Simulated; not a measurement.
# Co3Si4Ni: properties of a relaxed candidate, part 4 of 4

This session takes a relaxed cell of Co3Si4Ni and sets out to compute bands, density of states and charges, tighten the relaxation, compute its phonons and get its elastic tensor.

DFT PBE, scalar-relativistic, plane waves, PAW.

## (7) Summary of results

What follows sums up all 4 parts.

```
                 quantity                                    value
                      gap                             none (metal)
states at the Fermi level                     3.60 per eV per cell
            Bader charges  Co -0.39, Si +0.38 to +0.39, Ni -0.37 e
```

There is no gap at this level. Of the projected weight within 0.25 eV of the Fermi level, the largest part is Co 3d (62 %) and Si 3p (22 %). Bader charges reach 0.4 e, so charge transfer in this metal is small. Spin polarisation is off in the runs that give these values; a magnetic solution could lie lower.

Time and hardware: 6 of the runs behind this (2 unconverged or failed) lasted 43 s to 65 min of wall time each (median 4 min), on 4 threads of Intel Xeon at 2.7 GHz. The hosts were shared with other jobs. The program was a development build.
